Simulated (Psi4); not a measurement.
**BHLYP/def2-SVP run of GaSiH4F (SMILES [F][GaH][SiH3])**

Aim: the vertical singlet–triplet gap of GaSiH4F at BHLYP/def2-SVP, from 2 runs. 

The calculation is run with Psi4 1.11.

### Step 1. The system as given

GaSiH4F: 7 atoms, total charge 0, spin state singlet. As SMILES, `[F][GaH][SiH3]`. Geometry: relaxed at PBE0-D4/def2-TZVP.

Bond lengths: F1–Ga2 1.766 Å, Ga2–Si3 2.406 Å, Ga2–H4 1.565 Å, Si3–H5 1.487 Å, Si3–H6 1.487 Å, Si3–H7 1.487 Å. Angles: F1–Ga2–Si3 112.7°, F1–Ga2–H4 112.3°, Si3–Ga2–H4 135.0°, Ga2–Si3–H5 109.4°, Ga2–Si3–H6 111.2°, Ga2–Si3–H7 109.6°, H5–Si3–H6 108.8°, H5–Si3–H7 108.9°, H6–Si3–H7 108.9°.

### Step 2. The energy at BHLYP/def2-SVP

File fgah4si.in:

```
memory 1600 mb

molecule {
  0 1
  F
  Ga 1 R2
  Si 2 R3 1 A3
  H 2 R4 1 A4 3 D4
  H 3 R5 2 A5 4 D5
  H 3 R6 5 A6 2 D6
  H 3 R7 6 A7 5 D7

  R2 = 1.76606
  R3 = 2.406074
  A3 = 112.74047
  R4 = 1.564914
  A4 = 112.29019
  D4 = 179.86453
  R5 = 1.487412
  A5 = 109.39254
  D5 = -117.29049
  R6 = 1.48708
  A6 = 108.78138
  D6 = -121.6556
  R7 = 1.48697
  A7 = 108.90609
  D7 = 118.52527
  symmetry c1
}

set reference rks
set puream true
set e_convergence 1e-09
set d_convergence 1e-08
set scf_type pk
set dft_radial_points 99
set dft_spherical_points 590

E, wfn = energy("bhhlyp/def2-SVP", return_wfn=True)
oeprop(wfn, "QUADRUPOLE", "DIPOLE", "MULLIKEN_CHARGES", title="BHHLYP")
```

Command:

```sh
$ psi4 fgah4si.in fgah4si.out -n 1
```

fgah4si.out:

```text
[...]
  Running in c1 symmetry.
[...]
  Nuclear repulsion =  246.997160767148955
[...]
  Multiplicity = 1
[...]
  Nalpha       = 29
  Nbeta        = 29
[...]
    Number of basis functions: 84
[...]
   @RKS iter   1: -2314.62369185832404   -2.64605e+00   2.82486e-02 DIIS/ADIIS
[...]
   @RKS iter  12: -2316.13858140770299   -1.81899e-12   2.78818e-09 DIIS
[...]
    Orbital Energies [Eh]
    ---------------------
    Doubly Occupied:
       1A   -374.943208     2A    -67.138151     3A    -46.786694
       4A    -41.391996     5A    -41.388067     6A    -41.387830
       7A    -25.239568     8A     -5.867919     9A     -5.619518
      10A     -4.086603    11A     -4.077884    12A     -4.076086
      13A     -3.886195    14A     -3.885952    15A     -3.885912
      16A     -1.243644    17A     -1.006798    18A     -1.006156
      19A     -1.003085    20A     -0.999011    21A     -0.994279
      22A     -0.628986    23A     -0.532772    24A     -0.463804
      25A     -0.456521    26A     -0.429661    27A     -0.419278
      28A     -0.415525    29A     -0.333114
[...]
  @RKS Final Energy: -2316.13858140770299
   => Energetics <=
    Nuclear Repulsion Energy =            246.9971607671489551
    One-Electron Energy =               -3719.8439291107933968
    Two-Electron Energy =                1211.9826025428569665
    DFT Exchange-Correlation Energy =     -55.2744156069155608
    Empirical Dispersion Energy =           0.0000000000000000
    VV10 Nonlocal Energy =                  0.0000000000000000
    Total Energy =                      -2316.1385814077029863
[...]
 Multipole Moments:
 ------------------------------------------------------------------------------------
     Multipole            Electronic (a.u.)      Nuclear  (a.u.)        Total (a.u.)
 ------------------------------------------------------------------------------------
 L = 1.  Multiply by 2.5417464519 to convert [e a0] to [Debye]
 Dipole X            :         -0.0127757            0.0106608           -0.0021149
 Dipole Y            :          8.2839720           -8.3971058           -0.1131338
 Dipole Z            :         -4.3621367            5.2781233            0.9159866
 Magnitude           :                                                    0.9229492
 L = 2.  Multiply by 1.3450342976 to convert [e a0^2] to [Debye ang]
 Quadrupole XX       :        -35.6629353           10.4518322          -25.2111031
 Quadrupole XY       :         -0.0085884            0.0050270           -0.0035614
[...]
  Mulliken Charges: (a.u.)
   Center  Symbol    Alpha    Beta     Spin     Total
       1     F     4.73340  4.73340  0.00000 -0.46681
       2    GA    15.17526 15.17526  0.00000  0.64948
       3    SI     6.89545  6.89545  0.00000  0.20910
       4     H     0.56680  0.56680  0.00000 -0.13359
       5     H     0.54160  0.54160  0.00000 -0.08320
       6     H     0.54648  0.54648  0.00000 -0.09297
       7     H     0.54101  0.54101  0.00000 -0.08201
   Total alpha = 29.00000, Total beta = 29.00000, Total charge = -0.00000
    Psi4 run time: 0:00:07.16
```

Run time: 8.4 s. Hardware: 1 thread of Intel Xeon 6975P-C (Granite Rapids), shared host; peak memory 1 GiB.

### Step 3. The triplet: energy and forces at UBHLYP/def2-SVP

File run.py:

```python
import psi4

psi4.set_memory('1600 MB')
psi4.set_num_threads(1)
psi4.core.set_output_file('run.log', False)

molecule = psi4.geometry("""
0 3
F      0.231600    -2.152100     1.342200
Ga     0.019100    -0.400000     1.279300
Si    -0.029700     0.450800    -0.970800
H     -0.096900     0.235400     2.704700
H     -1.196100    -0.125700    -1.691600
H     -0.144400     1.933400    -0.983000
H      1.216400     0.058100    -1.680800
symmetry c1
no_reorient
no_com
""")

psi4.set_options({
    'basis': 'def2-SVP',
    'reference': 'uks',
    'puream': True,
    'e_convergence': 1e-09,
    'd_convergence': 1e-08,
    'scf_type': 'pk',
    'dft_radial_points': 99,
    'dft_spherical_points': 590,
    'maxiter': 100,
})

energy_value, wavefunction = psi4.gradient('bhhlyp', return_wfn=True)
print('gradient / Eh bohr^-1')
print(energy_value.np.round(6))
print(f'energy = {wavefunction.energy():.10f} Eh')
```

Command:

```sh
$ python run.py
```

run.log, cut to the lines that bear on the results:

```text
[...]
  Running in c1 symmetry.
[...]
  Nuclear repulsion =  246.997178545031232
[...]
  Multiplicity = 3
[...]
  Nalpha       = 30
  Nbeta        = 28
[...]
    Number of basis functions: 84
[...]
   @UKS iter   1: -2314.04171433083638   -2.06407e+00   2.91460e-02 ADIIS/DIIS
[...]
   @UKS iter  17: -2315.97456684862027   -4.54747e-12   7.76719e-09 DIIS
[...]
   @S^2 Observed:                2.008192061E+00
[...]
  @UKS Final Energy: -2315.97456684862027
   => Energetics <=
    Nuclear Repulsion Energy =            246.9971785450312325
    One-Electron Energy =               -3718.9507976256913935
    Two-Electron Energy =                1211.2120359415935127
    DFT Exchange-Correlation Energy =     -55.2329837095528617
    Empirical Dispersion Energy =           0.0000000000000000
    VV10 Nonlocal Energy =                  0.0000000000000000
    Total Energy =                      -2315.9745668486198156
[...]
 Multipole Moments:
 ------------------------------------------------------------------------------------
     Multipole            Electronic (a.u.)      Nuclear  (a.u.)        Total (a.u.)
 ------------------------------------------------------------------------------------
 L = 1.  Multiply by 2.5417464519 to convert [e a0] to [Debye]
 Dipole X            :         -3.9907186            3.8544744           -0.1362442
 Dipole Y            :         45.3702128          -44.1373882            1.2328245
 Dipole Z            :        -69.7891175           68.9678226           -0.8212948
 Magnitude           :                                                    1.4875967
[...]
  -Total Gradient:
     Atom            X                  Y                   Z
    ------   -----------------  -----------------  -----------------
       1        0.000265444493    -0.002821409023     0.007338921243
       2       -0.002104804388     0.016046216087    -0.022472524900
       3        0.001225057710    -0.013062729761     0.024290156672
       4        0.001113263238    -0.010139915694     0.004993149338
       5       -0.000620284032     0.002955145671    -0.002149016693
       6       -0.000050692562     0.003582882330    -0.009019477813
       7        0.000179731772     0.003375332596    -0.003021715127
[...]
```

Standard output:

```text
gradient / Eh bohr^-1
[[ 2.6500e-04 -2.8210e-03  7.3390e-03]
 [-2.1050e-03  1.6046e-02 -2.2473e-02]
 [ 1.2250e-03 -1.3063e-02  2.4290e-02]
 [ 1.1130e-03 -1.0140e-02  4.9930e-03]
 [-6.2000e-04  2.9550e-03 -2.1490e-03]
 [-5.1000e-05  3.5830e-03 -9.0190e-03]
 [ 1.8000e-04  3.3750e-03 -3.0220e-03]]
energy = -2315.9745668486 Eh
```

Run time: 19 s. Hardware: 1 thread of Intel Xeon 6975P-C (Granite Rapids), shared host; peak memory 1 GiB.

### Step 4. Results

At BHLYP/def2-SVP:

| quantity | value |
| --- | --- |
| singlet: total energy | -2316.13858 Eh |
| singlet: dipole moment | 2.35 D |
| singlet: HOMO energy | -9.06 eV |
| singlet: LUMO energy | -1.12 eV |
| singlet: HOMO–LUMO gap | 7.94 eV |
| triplet: total energy | -2315.97457 Eh |
| triplet: dipole moment | 3.78 D |
| triplet: HOMO energy (highest over α and β) | -4.62 eV |
| triplet: ⟨S²⟩ | 2.008 |
| triplet: largest force on an atom | 1.424 eV/Å |
| vertical energy of the triplet above the singlet | 4.463 eV |

What this shows: At this shape the triplet lies 4.46 eV (103 kcal/mol) above the singlet. Mulliken charges (singlet) run from -0.47 on F1 to +0.65 on Ga2.
